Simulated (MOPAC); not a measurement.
**PM6 run of C2H9ClOSi2 (SMILES CC[SiH](Cl)O[SiH3])**

What is the adiabatic ionisation energy of C2H9ClOSi2 at PM6? 

Program for the calculation: MOPAC 23.2.5.

**1. The molecule**

C2H9ClOSi2: 15 atoms, total charge 0, spin state singlet. As SMILES, `CC[SiH](Cl)O[SiH3]`. All atoms were displaced at random from a relaxed shape. The run starts from this shape.

Bond lengths: C1–C2 1.499 Å, C2–Si3 1.871 Å, Si3–Cl4 2.050 Å, Si3–O5 1.636 Å, O5–Si6 1.616 Å, C1–H7 1.091 Å, C1–H8 1.086 Å, C1–H9 1.103 Å, C2–H10 1.083 Å, C2–H11 1.110 Å, Si3–H12 1.485 Å, Si6–H13 1.507 Å, Si6–H14 1.481 Å, Si6–H15 1.491 Å. Some angles: C1–C2–Si3 113.9°, C2–Si3–Cl4 109.7°, C2–Si3–O5 109.5°, Cl4–Si3–O5 108.1°, Si3–O5–Si6 145.0°, C1–C2–H10 112.3°, C1–C2–H11 110.0°, Si3–C2–H10 106.2°, Si3–C2–H11 107.0°, C2–C1–H7 113.1°.

**2. A structure relaxation at PM6**

Contents of input.mop:

```
PM6 MULLIK GNORM=0.05 CYCLES=300 GRADIENTS DISP AUX(PRECISION=6) THREADS=1
C2H9ClOSi2
CC[SiH](Cl)O[SiH3]
C      0.281388 1     1.294323 1    -1.636725 1
C      0.572847 1    -0.176003 1    -1.654805 1
Si    -0.223755 1    -1.124131 1    -0.252276 1
Cl    -2.263119 1    -0.946326 1    -0.367860 1
O      0.260274 1    -0.494549 1     1.178451 1
Si    -0.196887 1    -0.124407 1     2.683278 1
H      0.630335 1     1.787795 1    -0.728668 1
H      0.761040 1     1.800030 1    -2.469113 1
H     -0.799778 1     1.481191 1    -1.747846 1
H      0.236874 1    -0.650078 1    -2.568445 1
H      1.666944 1    -0.346300 1    -1.581560 1
H      0.098238 1    -2.573751 1    -0.285329 1
H     -0.810640 1    -1.329010 1     3.348532 1
H      0.989996 1     0.323863 1     3.446653 1
H     -1.195053 1     0.982728 1     2.641163 1
```

Command:

```bash
$ mopac input.mop
```

input.out:

```text
MOPAC v23.2.5
PM6 CALCULATION RESULTS
[...]
 *  GNORM      - EXIT WHEN GRADIENT NORM DROPS BELOW 0.050
[...]
           Empirical Formula: C2 H9 O Si2 Cl  =    15 atoms
      MOLECULAR POINT GROUP   :   C1
[...]
 CYCLE:     1 TIME:   0.016 TIME LEFT:  2.00D  GRAD.:    92.257 HEAT: -152.0962
[...]
 CYCLE:   131 TIME:   0.012 TIME LEFT:  2.00D  GRAD.:     0.257 HEAT: -160.1895
[...]
     SCF FIELD WAS ACHIEVED
[...]
                              SUM =       -160.18951 KCAL/MOL = FINAL HEAT OF FORMATION
          TOTAL ENERGY            =      -1063.86090 EV
          ELECTRONIC ENERGY       =      -3954.50511 EV
          CORE-CORE REPULSION     =       2890.64422 EV
          COSMO AREA              =        177.58 SQUARE ANGSTROMS
          COSMO VOLUME            =        182.78 CUBIC ANGSTROMS
          GRADIENT NORM           =          0.25734          =       0.06644 PER ATOM
          IONIZATION POTENTIAL    =         10.144071 EV
          HOMO LUMO ENERGIES (EV) =        -10.144 -0.042
          NO. OF FILLED LEVELS    =         19
          MOLECULAR WEIGHT        =        140.7165         POINT GROUP:  C1
[...]
                             CARTESIAN COORDINATES
   1    C        0.281698958     1.347496073    -1.600912980
   2    C        0.603554192    -0.139405390    -1.504229827
   3   Si       -0.358058213    -1.138312939    -0.284837359
   4   Cl       -2.333152756    -1.113123548    -0.726355893
   5    O       -0.147655823    -0.618610273     1.256928755
   6   Si        0.022935405    -0.027310056     2.811083160
   7    H        0.476099390     1.875811836    -0.657539855
   8    H        0.894416911     1.830934109    -2.373496455
   9    H       -0.769654742     1.526763899    -1.866329591
  10    H        0.454868035    -0.628723957    -2.501425336
  11    H        1.687478328    -0.281711315    -1.262273783
  12    H        0.099902320    -2.507673672    -0.307820389
  13    H       -0.395153792    -1.076021733     3.742998732
[...]
              NET ATOMIC CHARGES AND DIPOLE CONTRIBUTIONS
  ATOM NO.   TYPE          CHARGE      No. of ELECS.   s-Pop       p-Pop       d-Pop
    1          C          -0.391628        4.3916     1.07131     3.32032
    2          C          -0.492241        4.4922     1.08276     3.40948
    3         Si           0.486269        3.5137     1.07836     1.41435     1.02102
    4         Cl          -0.179587        7.1796     1.99223     5.18502     0.00234
    5          O          -0.509251        6.5093     1.59821     4.91104
    6         Si           0.342315        3.6577     1.16487     1.67366     0.81916
    7          H           0.142098        0.8579     0.85790
    8          H           0.134878        0.8651     0.86512
    9          H           0.144710        0.8553     0.85529
   10          H           0.172203        0.8278     0.82780
   11          H           0.171204        0.8288     0.82880
   12          H           0.030796        0.9692     0.96920
[...]
 DIPOLE           X         Y         Z       TOTAL
 POINT-CHG.     1.736    -0.071     0.842     1.931
 HYBRID        -0.185     0.633    -0.889     1.107
 SUM            1.552     0.561    -0.048     1.651
[...]
 * JOB ENDED NORMALLY *
[...]
```

Run time: 1.8 s. Hardware: 1 thread of Arm Neoverse N1, shared host.

The path in brief:

```
step  energy from the first frame kept (eV)  largest force (eV/Å)
   0                                 0.0000                2.7948
   6                                -0.2060                0.2789
  12                                -0.2699                0.2637
  18                                -0.3176                0.1240
  24                                -0.3414                0.0648
  30                                -0.3454                0.0272
  36                                -0.3472                0.0329
  42                                -0.3492                0.0161
  48                                -0.3496                0.0233
  54                                -0.3501                0.0087
  60                                -0.3502                0.0432
  66                                -0.3505                0.0066
  72                                -0.3507                0.0029
  78                                -0.3507                0.0030
  84                                -0.3508                0.0085
  90                                -0.3508                0.0039
  96                                -0.3508                0.0019
 102                                -0.3508                0.0186
 108                                -0.3509                0.0149
 114                                -0.3507                0.0177
 120                                -0.3510                0.0051
 126                                -0.3509                0.0082
 130                                -0.3510                0.0064
```

After the run. Bond lengths: C1–C2 1.524 Å, C2–Si3 1.846 Å, Si3–Cl4 2.024 Å, Si3–O5 1.641 Å, O5–Si6 1.672 Å, C1–H7 1.099 Å, C1–H8 1.098 Å, C1–H9 1.099 Å, C2–H10 1.121 Å, C2–H11 1.120 Å, Si3–H12 1.444 Å, Si6–H13 1.464 Å, Si6–H14 1.464 Å, Si6–H15 1.464 Å. Some angles: C1–C2–Si3 117.4°, C2–Si3–Cl4 110.9°, C2–Si3–O5 112.5°, Cl4–Si3–O5 109.0°, Si3–O5–Si6 177.3°, C1–C2–H10 110.0°, C1–C2–H11 110.0°, Si3–C2–H10 106.4°, Si3–C2–H11 107.0°, C2–C1–H7 112.2°.

**3. The doublet cation: a geometry optimisation at PM6**

Contents of input.mop:

```
PM6 CHARGE=1 UHF DOUBLET CYCLES=300 GNORM=0.05 DISP AUX(PRECISION=6) THREADS=1
PM6 optimise

C 0.281699 1 1.347496 1 -1.600913 1
C 0.603554 1 -0.139405 1 -1.504230 1
Si -0.358058 1 -1.138313 1 -0.284837 1
Cl -2.333153 1 -1.113124 1 -0.726356 1
O -0.147656 1 -0.618610 1 1.256929 1
Si 0.022935 1 -0.027310 1 2.811083 1
H 0.476099 1 1.875812 1 -0.657540 1
H 0.894417 1 1.830934 1 -2.373496 1
H -0.769655 1 1.526764 1 -1.866330 1
H 0.454868 1 -0.628724 1 -2.501425 1
H 1.687478 1 -0.281711 1 -1.262274 1
H 0.099902 1 -2.507674 1 -0.307820 1
H -0.395154 1 -1.076022 1 3.742999 1
H 1.433771 1 0.311981 1 3.005861 1
H -0.821642 1 1.161063 1 2.942736 1
```

Command:

```bash
$ mopac input.mop
```

input.out (excerpt; [...] marks lines left out):

```text
MOPAC v23.2.5
PM6 CALCULATION RESULTS
[...]
 *  GNORM      - EXIT WHEN GRADIENT NORM DROPS BELOW 0.050
[...]
           Empirical Formula: C2 H9 O Si2 Cl  =    15 atoms
      MOLECULAR POINT GROUP   :   C1
[...]
 CYCLE:     1 TIME:   0.043 TIME LEFT:  2.00D  GRAD.:   165.915 HEAT:  63.39464
[...]
 CYCLE:   116 TIME:   0.016 TIME LEFT:  2.00D  GRAD.:     0.045 HEAT:  45.50463
[...]
     SCF FIELD WAS ACHIEVED
[...]
                              SUM =         45.50463 KCAL/MOL = FINAL HEAT OF FORMATION
          TOTAL ENERGY            =      -1054.94115 EV
          ELECTRONIC ENERGY       =      -3946.80650 EV
          CORE-CORE REPULSION     =       2891.86534 EV
          COSMO AREA              =        179.51 SQUARE ANGSTROMS
          COSMO VOLUME            =        185.33 CUBIC ANGSTROMS
          GRADIENT NORM           =          0.04485          =       0.01158 PER ATOM
          IONIZATION POTENTIAL    =         14.678204 EV
          ALPHA SOMO LUMO (EV)    =        -14.678 -4.689
          BETA  SOMO LUMO (EV)    =        -14.681 -7.428
          NO. OF ALPHA ELECTRONS  =         19
          NO. OF BETA  ELECTRONS  =         18
          MOLECULAR WEIGHT        =        140.7165         POINT GROUP:  C1
[...]
                             CARTESIAN COORDINATES
[...]
              NET ATOMIC CHARGES AND DIPOLE CONTRIBUTIONS
  ATOM NO.   TYPE          CHARGE      No. of ELECS.   s-Pop       p-Pop       d-Pop
    1          C          -0.484607        4.4846     1.08132     3.40329
    2          C          -0.241954        4.2420     1.14067     3.10128
    3         Si           0.732812        3.2672     1.03193     1.25614     0.97911
    4         Cl          -0.036439        7.0364     1.99281     5.04082     0.00281
    5          O          -0.536769        6.5368     1.61091     4.92586
    6         Si           0.502193        3.4978     1.18367     1.65882     0.65532
    7          H           0.202387        0.7976     0.79761
    8          H           0.241159        0.7588     0.75884
    9          H           0.207123        0.7929     0.79288
   10          H           0.208041        0.7920     0.79196
   11          H           0.214056        0.7859     0.78594
   12          H           0.039699        0.9603     0.96030
[...]
                    (S**2)  =    0.753720
[...]
 * JOB ENDED NORMALLY *
[...]
```

It took 2.1 s on 1 thread of Arm Neoverse N1, shared host.

Step by step:

```
step  energy from the first frame kept (eV)  largest force (eV/Å)
   0                                 0.0000                4.6114
   5                                -0.6902                1.7472
  10                                -0.7490                0.4091
  15                                -0.7660                0.0814
  20                                -0.7715                0.0592
  25                                -0.7732                0.0149
  30                                -0.7735                0.0145
  35                                -0.7743                0.0226
  40                                -0.7746                0.0100
  45                                -0.7749                0.0074
  50                                -0.7752                0.0088
  55                                -0.7753                0.0071
  60                                -0.7754                0.0054
  65                                -0.7754                0.0057
  70                                -0.7756                0.0144
  75                                -0.7757                0.0070
  80                                -0.7757                0.0047
  85                                -0.7758                0.0024
  90                                -0.7758                0.0045
  95                                -0.7758                0.0018
 100                                -0.7757                0.0066
 105                                -0.7757                0.0293
 110                                -0.7758                0.0010
 115                                -0.7758                0.0009
```

After the run. Bond lengths: C1–C2 1.459 Å, C2–Si3 2.074 Å, Si3–Cl4 1.970 Å, Si3–O5 1.582 Å, O5–Si6 1.754 Å, C1–H7 1.107 Å, C1–H8 1.128 Å, C1–H9 1.109 Å, C2–H10 1.116 Å, C2–H11 1.126 Å, Si3–H12 1.430 Å, Si6–H13 1.466 Å, Si6–H14 1.467 Å, Si6–H15 1.467 Å. Some angles: C1–C2–Si3 113.3°, C2–Si3–Cl4 101.7°, C2–Si3–O5 106.3°, Cl4–Si3–O5 118.6°, Si3–O5–Si6 174.7°, C1–C2–H10 117.4°, C1–C2–H11 117.6°, Si3–C2–H10 96.1°, Si3–C2–H11 87.7°, C2–C1–H7 116.1°.

**4. Results**

Level: PM6.

| quantity | value |
| --- | --- |
| run 1, PM6: total energy at the end | -39.09617 Eh |
| run 1, PM6: dipole moment | 1.65 D |
| run 1, PM6: HOMO energy | -10.14 eV |
| run 1, PM6: LUMO energy | -0.04 eV |
| run 1, PM6: HOMO–LUMO gap | 10.10 eV |
| run 1, PM6: heat of formation | -160.2 kcal/mol |
| doublet cation: total energy at the end | -38.76837 Eh |
| doublet cation: HOMO energy (over α and β) | -14.68 eV |
| doublet cation: LUMO energy (over α and β) | -7.43 eV |
| doublet cation: heat of formation | 45.5 kcal/mol |
| doublet cation: ⟨S²⟩ | 0.754 |
| adiabatic ionisation energy (to the doublet cation, no zero-point term) | 8.920 eV |

The adiabatic ionisation energy (to the doublet cation, no zero-point term) is 8.92 eV (861 kJ/mol). The optimisation (run 1, PM6) took 130 steps and changed the energy by -0.351 eV. Mulliken charges (run 1, PM6) run from -0.66 on C2 to +0.76 on Si3. The optimisation (doublet cation) took 115 steps and changed the energy by -0.776 eV.
